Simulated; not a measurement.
# A two-dimensional sheet of SiCCl₂ of the chair type: a line through an energy map, part 2 of 2

Aim: follow the energy of a two-dimensional sheet of SiCCl₂ of the chair type (4 atoms in the cell) along one coordinate, lattice constant a of the sheet (both vectors scaled alike), with the other held at thickness: height of Cl3 above Cl4, all heights scaled alike = 4.228 Å.

DFT PBE+D3(BJ), scalar-relativistic, plane waves, PAW. Earlier steps stand in the parts before.

### 7 The run at (3.304 Å, 4.228 Å)

Input file input.yaml:

```yaml
crystal:
  lattice:
    - [3.304, 0.0, 0.0]
    - [-1.652, 2.8613479341, 0.0]
    - [0.0, 0.0, 32.0]
  atoms:
    - { symbol: C, position: [0.3333333333, 0.6666666667, 0.5069464231] }
    - { symbol: Si, position: [0.6666666667, 0.3333333333, 0.4905824186] }
    - { symbol: Cl, position: [0.3333333333, 0.6666666667, 0.561687121] }
    - { symbol: Cl, position: [0.6666666667, 0.3333333333, 0.429562121] }
  periodic: [true, true, false]
basis:
  ecutwfc: 420
kpoints:
  mp_grid: { grid: [9, 9, 1] }
hamiltonian:
  xc: pbe
  dispersion: d3bj
scf:
  occupations: { method: gaussian, width: 0.02 }
output:
  forces: true
  stress: true
  eigenvalues: true
```

On the command line:

```bash
> dft run input.yaml --threads 1 --pin off --max-ram 3072MiB --backend cpu --events-out ev --progress --plain --runs-dir out
```

Standard output:

```text
[... 36 lines left out ...]
SCF 1 converged in 8 iterations: F = -3047.351263 eV  dr2 = 1.03e-8
SCF converged after 8 iterations
Free energy (F): -3047.351263 eV
Harris-Foulkes:  -3047.351263 eV  (|F-HF|=3.45e-8)
Internal energy: -3047.351263 eV  (E = F + TS)
E sigma→0 (E₀):  -3047.351263 eV
Fermi energy:    -4.378504 eV
--- Per-component energies (eV) ---
  E_band       = -271.967784
  E_kinetic    = 456.700099
  E_local      = -28206.161009  (includes V_loc(G=0)·N_el)
  E_nonlocal   = 108.800805
  E_hartree    = 13861.467178
  E_xc         = -318.623681
  E_vxc        = -351.921156  (∫ρ·V_xc dr)
  E_paw        = -1930.166703  (= ΣΔE_a)
  E_vpaw       = -2.323119  (= ΣTr[D̂ρ^β])
  E_aug_tail   = 0.000191  (compensation charges beyond the density's cutoff)
  E_ewald      = 12981.377230
  E_disp       = -0.745371  (pairwise vdW)
  E_smearing   = -0.000000  (= −TS)
  E_closure    = -0.000000  (closes the sum)
  Σ components = -3047.351263   (vs F -3047.351263, Δ=0.00e0)
--- Forces (eV/Å), atoms counted from 1 ---
  atom   1  C     -0.00000000     0.00000000    -0.93218888
  atom   2  Si     0.00000000    -0.00000000     1.18995380
  atom   3  Cl     0.00000000     0.00000000     1.97553471
  atom   4  Cl    -0.00000000     0.00000000    -2.23321625
  max |Σ_I F_I| component: 8.34e-5 eV/Å
--- 2D stress c σ (N/m, compression-positive) ---
       -2.651204       0.000000       0.000000
        0.000000      -2.651204       0.000000
        0.000000       0.000000       0.000000
  P = ½ c Tr σ = -2.6512 N/m
--- Band table (eV; the first three rows and the last of 12) ---
  k-point 0: bands = ["-22.9683", "-21.9772", "-17.6771", "-12.6204", "-9.9095", "-8.7341", "-8.7341", "-7.2318", "-7.2318", "-5.3845", "-5.3845", "-3.3727", "-1.9423 (-1.9422°)", "-0.5393", "0.0154"]
  k-point 1: bands = ["-22.8707", "-21.9035", "-17.5554", "-12.5696", "-9.9582", "-9.4312", "-8.9120", "-7.6159", "-7.3113", "-5.9081", "-5.4908", "-2.7745", "-1.7306 (-1.7306°)", "-0.4739", "-0.1627"]
  k-point 2: bands = ["-22.6072", "-21.7089", "-17.2064", "-12.5428", "-10.7612", "-10.0911", "-9.3086", "-8.3892", "-7.5121", "-6.9721", "-5.7353", "-2.4584", "-1.3894", "-0.0877", "0.3707"]
  k-point 11: bands = ["-21.8601", "-21.1880", "-15.7351", "-13.7981", "-12.0649", "-10.9231", "-10.6136", "-9.5541", "-8.7747", "-7.8816", "-7.7341", "-0.7061", "-0.1907", "0.5947", "1.1023"]
  ° read free of the cell's end (the report's vacuum.weakly_bound_levels)
```

Run time: 8.1 s. Hardware: 1 thread of Intel Xeon Platinum 8375C at 2.90GHz (Ice Lake), shared host; peak memory 0.46 GiB.

This gives gap on the mesh 2.01 eV; ionisation potential 5.40 eV (top face), 5.37 eV (bottom face); electron affinity 3.39 eV (top face), 3.36 eV (bottom face).

### 8 The run at (3.358 Å, 4.228 Å)

input.yaml, as its differences from that of step 7:

```diff
@@ -2,4 +2,4 @@
   lattice:
-    - [3.304, 0.0, 0.0]
-    - [-1.652, 2.8613479341, 0.0]
+    - [3.358, 0.0, 0.0]
+    - [-1.679, 2.9081133059, 0.0]
     - [0.0, 0.0, 32.0]
```

On the command line:

```bash
> dft run input.yaml --threads 1 --pin off --max-ram 3072MiB --backend cpu --events-out ev --progress --plain --runs-dir out
```

Standard output:

```text
Warning: RAYON_NUM_THREADS=1 ignored (pool sized by the plan → 1); use --threads N
Engine: dft, x86_64-unknown-linux-gnu
Pseudopotentials: kind: paw
Pseudopotential: C, paw, valence charge 4, recommended cutoff 420 eV (normal), C.paw
Pseudopotential: Si, paw, valence charge 4, recommended cutoff 420 eV (normal), Si.paw
Pseudopotential: Cl, paw, valence charge 7, recommended cutoff 420 eV (normal), Cl.paw
Functional definition: PBE
  parameter kappa = 0.804
  parameter beta = 0.06672455060314922
  exchange = pbe_x(kappa = kappa, mu = beta*pi^2/3)
  correlation = pbe_c(beta = beta)
Crystal: 4 atoms, lattice volume = 312.494 Å³
Basis set: ecut = 420 eV, 6143 PW (Γ), exchange–correlation on 48×48×432 points (8 copies of the dense FFT grid, shifted against one another)
Bands: 15, of which v1, the nominal top of the filled ones, is band 11 counted from 1 (10 counted from 0)
Symmetry: 6 space group operations
Space group: P3m1 (ITA 156), of the structure as read, at distance tolerance 6.8e-5 Å
k-points: 12 of 81 (time reversal used)
Non-local potential: C, projectors of the file, l = 0: 2, l = 1: 2, l = 2: 1
Non-local potential: Si, projectors of the file, l = 0: 2, l = 1: 2, l = 2: 2
Non-local potential: Cl, projectors of the file, l = 0: 2, l = 1: 2, l = 2: 2
PAW form: soft (Blöchl's): semilocal exchange-correlation on the pseudo side does not see the compensation charge
PAW one-centre angular grid: C, 110 points (default); XC on 64 Gauss nodes
PAW one-centre angular grid: Si, 110 points (default); XC on 64 Gauss nodes
PAW one-centre angular grid: Cl, 110 points (default); XC on 64 Gauss nodes
Initial density: superposition of atomic densities (neutral atoms: chi_scale 0, normalization atom), corrected by the library's trained network
Initial wavefunctions: pseudopotential atomic-orbital guess
Functional: x = pbe(κ = 0.804, μ = 0.2195149727645171), c = pbe(β = 0.06672455060314922)
SCF iter   1: F=—  HF=-3047.290959 eV  |F-HF|=—  |Δ(HF+E_count)|=         —  Δρ=2.23e-3  dr2=6.77e-2  ethr=1.77e-3  ⟨swp⟩=13.9  Hψ=1925  notcnv=0
preconditioner: auto → none  [insulator: Δε(μ)=1.897 eV  Ē_g=11.672 eV  σ=0.020 eV  W_gap=1.00  n_scr=16 (ndim 8)  ℏωp=9.9 eV  f_vac=0.751  D(μ)=0.00/eV (n_scr^D=0)  ε∞_Penn≈1.7]
SCF iter   2: F=—  HF=-3047.311433 eV  |F-HF|=—  |Δ(HF+E_count)|=   2.05e-2  Δρ=3.09e-3  dr2=2.08e-1  ethr=3.08e-4  ⟨swp⟩=5.2  Hψ=564  notcnv=0  recentre
SCF iter   3: F=—  HF=-3047.278246 eV  |F-HF|=—  |Δ(HF+E_count)|=   3.32e-2  Δρ=8.54e-4  dr2=4.42e-3  ethr=3.08e-4  ⟨swp⟩=4.6  Hψ=421  notcnv=0
SCF iter   4: F=—  HF=-3047.278067 eV  |F-HF|=—  |Δ(HF+E_count)|=   1.80e-4  Δρ=3.19e-4  dr2=5.02e-4  ethr=2.01e-5  ⟨swp⟩=3.8  Hψ=472  notcnv=0
SCF iter   5: F=—  HF=-3047.278177 eV  |F-HF|=—  |Δ(HF+E_count)|=   1.10e-4  Δρ=1.48e-4  dr2=5.37e-5  ethr=2.28e-6  ⟨swp⟩=3.1  Hψ=407  notcnv=0
SCF iter   6: F=—  HF=-3047.278303 eV  |F-HF|=—  |Δ(HF+E_count)|=   1.26e-4  Δρ=5.31e-5  dr2=5.81e-6  ethr=2.44e-7  ⟨swp⟩=3.2  Hψ=375  notcnv=0
SCF iter   7: F=—  HF=-3047.278317 eV  |F-HF|=—  |Δ(HF+E_count)|=   1.36e-5  Δρ=1.08e-5  dr2=2.68e-7  ethr=2.64e-8  ⟨swp⟩=3.0  Hψ=368  notcnv=0
SCF iter   8: F=-3047.278318 eV  HF=-3047.278318 eV  |F-HF|=4.67e-9  |Δ(HF+E_count)|=   8.19e-7  Δρ=3.34e-6  dr2=4.01e-8  ethr=4.55e-10  ⟨swp⟩=12.9  Hψ=1258  notcnv=0
SCF 1 converged in 8 iterations: F = -3047.278318 eV  dr2 = 4.01e-8
SCF converged after 8 iterations
Free energy (F): -3047.278318 eV
Harris-Foulkes:  -3047.278318 eV  (|F-HF|=4.67e-9)
Internal energy: -3047.278318 eV  (E = F + TS)
E sigma→0 (E₀):  -3047.278318 eV
Fermi energy:    -4.573131 eV
--- Per-component energies (eV) ---
  E_band       = -271.872981
  E_kinetic    = 454.751742
  E_local      = -27339.275490  (includes V_loc(G=0)·N_el)
  E_nonlocal   = 108.519291
  E_hartree    = 13428.655575
  E_xc         = -317.945377
  E_vxc        = -351.012591  (∫ρ·V_xc dr)
  E_paw        = -1930.019711  (= ΣΔE_a)
  E_vpaw       = -2.171550  (= ΣTr[D̂ρ^β])
  E_aug_tail   = 0.000190  (compensation charges beyond the density's cutoff)
  E_ewald      = 12548.755738
  E_disp       = -0.720276  (pairwise vdW)
  E_smearing   = -0.000000  (= −TS)
  E_closure    = -0.000000  (closes the sum)
  Σ components = -3047.278318   (vs F -3047.278318, Δ=0.00e0)
--- Forces (eV/Å), atoms counted from 1 ---
  atom   1  C     -0.00000000    -0.00000000    -0.98920889
  atom   2  Si     0.00000000     0.00000000     1.28907838
  atom   3  Cl     0.00000000     0.00000000     1.95694394
  atom   4  Cl    -0.00000000    -0.00000000    -2.25674094
  max |Σ_I F_I| component: 7.25e-5 eV/Å
--- 2D stress c σ (N/m, compression-positive) ---
       -4.767694       0.000000       0.000000
        0.000000      -4.767694       0.000000
        0.000000       0.000000       0.000000
  P = ½ c Tr σ = -4.7677 N/m
--- Band table (eV; the first three rows and the last of 12) ---
  k-point 0: bands = ["-22.8762", "-21.9545", "-17.5141", "-12.5777", "-9.9015", "-8.8107", "-8.8107", "-7.4150", "-7.4150", "-5.4662", "-5.4662", "-3.6802", "-1.9404 (-1.9404°)", "-0.5627", "-0.2175"]
  k-point 1: bands = ["-22.7877", "-21.8894", "-17.3982", "-12.5386", "-9.9580", "-9.4698", "-8.9781", "-7.7538", "-7.4852", "-5.9781", "-5.5683", "-3.0534", "-1.7562 (-1.7562°)", "-0.5862", "-0.2820"]
  k-point 2: bands = ["-22.5499", "-21.7185", "-17.0659", "-12.5439", "-10.7244", "-10.1007", "-9.3525", "-8.4406", "-7.6649", "-6.9853", "-5.8017", "-2.6626", "-1.3987", "-0.2115", "0.1785"]
  k-point 11: bands = ["-21.8845", "-21.2693", "-15.6725", "-13.7613", "-11.9316", "-10.8914", "-10.6376", "-9.5252", "-8.7652", "-7.8504", "-7.6597", "-0.7070", "-0.1964", "0.5188", "0.6887"]
  ° read free of the cell's end (the report's vacuum.weakly_bound_levels)
```

It took 10 s on 1 thread of Intel Xeon Platinum 8375C at 2.90GHz (Ice Lake), shared host; peak memory 0.46 GiB.

This gives gap on the mesh 1.79 eV; ionisation potential 5.50 eV (top face), 5.43 eV (bottom face); electron affinity 3.72 eV (top face), 3.64 eV (bottom face).

### 9 Grid point (3.412 Å, 4.228 Å)

input.yaml, as its differences from that of step 8:

```diff
@@ -2,4 +2,4 @@
   lattice:
-    - [3.358, 0.0, 0.0]
-    - [-1.679, 2.9081133059, 0.0]
+    - [3.412, 0.0, 0.0]
+    - [-1.706, 2.9548786777, 0.0]
     - [0.0, 0.0, 32.0]
```

On the command line:

```bash
> dft run input.yaml --threads 1 --pin off --max-ram 3072MiB --backend cpu --events-out ev --progress --plain --runs-dir out
```

Standard output:

```text
[... 36 lines left out ...]
SCF 1 converged in 8 iterations: F = -3047.166848 eV  dr2 = 4.08e-8
SCF converged after 8 iterations
Free energy (F): -3047.166848 eV
Harris-Foulkes:  -3047.166848 eV  (|F-HF|=1.07e-8)
Internal energy: -3047.166848 eV  (E = F + TS)
E sigma→0 (E₀):  -3047.166848 eV
Fermi energy:    -4.759086 eV
--- Per-component energies (eV) ---
  E_band       = -271.697739
  E_kinetic    = 452.952047
  E_local      = -26514.061258  (includes V_loc(G=0)·N_el)
  E_nonlocal   = 108.295662
  E_hartree    = 13016.650755
  E_xc         = -317.315358
  E_vxc        = -350.165826  (∫ρ·V_xc dr)
  E_paw        = -1929.880336  (= ΣΔE_a)
  E_vpaw       = -2.026383  (= ΣTr[D̂ρ^β])
  E_aug_tail   = 0.000191  (compensation charges beyond the density's cutoff)
  E_ewald      = 12136.887729
  E_disp       = -0.696282  (pairwise vdW)
  E_smearing   = -0.000000  (= −TS)
  E_closure    = 0.000000  (closes the sum)
  Σ components = -3047.166848   (vs F -3047.166848, Δ=0.00e0)
--- Forces (eV/Å), atoms counted from 1 ---
  atom   1  C      0.00000000     0.00000000    -1.01115779
  atom   2  Si     0.00000000    -0.00000000     1.36144451
  atom   3  Cl     0.00000000    -0.00000000     1.92738971
  atom   4  Cl    -0.00000000     0.00000000    -2.27763894
  max |Σ_I F_I| component: 3.75e-5 eV/Å
--- 2D stress c σ (N/m, compression-positive) ---
       -6.440573       0.000000       0.000000
        0.000000      -6.440573       0.000000
        0.000000       0.000000       0.000000
  P = ½ c Tr σ = -6.4406 N/m
--- Band table (eV; the first three rows and the last of 12) ---
  k-point 0: bands = ["-22.7903", "-21.9354", "-17.3537", "-12.5414", "-9.8934", "-8.8776", "-8.8776", "-7.5807", "-7.5807", "-5.5335", "-5.5335", "-3.9848", "-1.9270 (-1.9270°)", "-0.5852", "-0.4305"]
  k-point 1: bands = ["-22.7102", "-21.8781", "-17.2433", "-12.5133", "-9.9566", "-9.4994", "-9.0349", "-7.8783", "-7.6426", "-6.0393", "-5.6318", "-3.3410", "-1.7567 (-1.7567°)", "-0.7268", "-0.3560"]
  k-point 2: bands = ["-22.4957", "-21.7284", "-16.9266", "-12.5465", "-10.6834", "-10.1059", "-9.3881", "-8.4861", "-7.8032", "-6.9945", "-5.8552", "-2.8744", "-1.3985", "-0.3717", "0.0453"]
  k-point 11: bands = ["-21.9029", "-21.3419", "-15.6081", "-13.7217", "-11.8002", "-10.8561", "-10.6536", "-9.4973", "-8.7558", "-7.8196", "-7.5857", "-0.7073", "-0.2054", "0.2832", "0.4654"]
  ° read free of the cell's end (the report's vacuum.weakly_bound_levels)
```

Wall time 9.3 s (1 thread of Intel Xeon Platinum 8375C at 2.90GHz (Ice Lake), shared host); peak memory 0.47 GiB.

This gives gap on the mesh 1.55 eV; ionisation potential 5.59 eV (top face), 5.47 eV (bottom face); electron affinity 4.04 eV (top face), 3.92 eV (bottom face).

### 10 The line in numbers

This closing draws on all 2 parts.

| lattice constant a of the sheet (both vectors scaled alike) (Å) | step | energy (meV/atom) | slope (meV/atom per Å) | band gap on the k-mesh (eV) |
| --- | --- | --- | --- | --- |
| 3.087 | 3 | 74 | −990 | 2.23 |
| 3.141 | 4 | 31 | −608 | 2.25 |
| 3.195 | 5 | 7 | −281 | 2.24 |
| 3.250 | 6 | 0 | 2 | 2.21 |
| 3.304 | 7 | 7 | 237 | 2.01 |
| 3.358 | 8 | 25 | 433 | 1.79 |
| 3.412 | 9 | 53 | 594 | 1.55 |

Energies count from the lowest point of the line. Slopes come from the forces (and the stress, where the cell changes), not from differences of energies.

In words: Along the line the energy is lowest at 3.250 Å. Energies and slopes round the minimum, fitted together, put the minimum at 3.2495 Å, with a curvature of about 4700 meV/atom per Å². The well is lopsided: two grid steps out, the energy rises by 31 meV/atom towards smaller values and 25 meV/atom towards larger ones. The highest point computed, at 3.087 Å, lies 74 meV/atom above the lowest. This is one cut through a surface in two coordinates; the map's lowest point lies off it.

The gaps are Kohn-Sham values of a semilocal functional, not quasiparticle or optical gaps. Such gaps usually fall short of the measured ones.
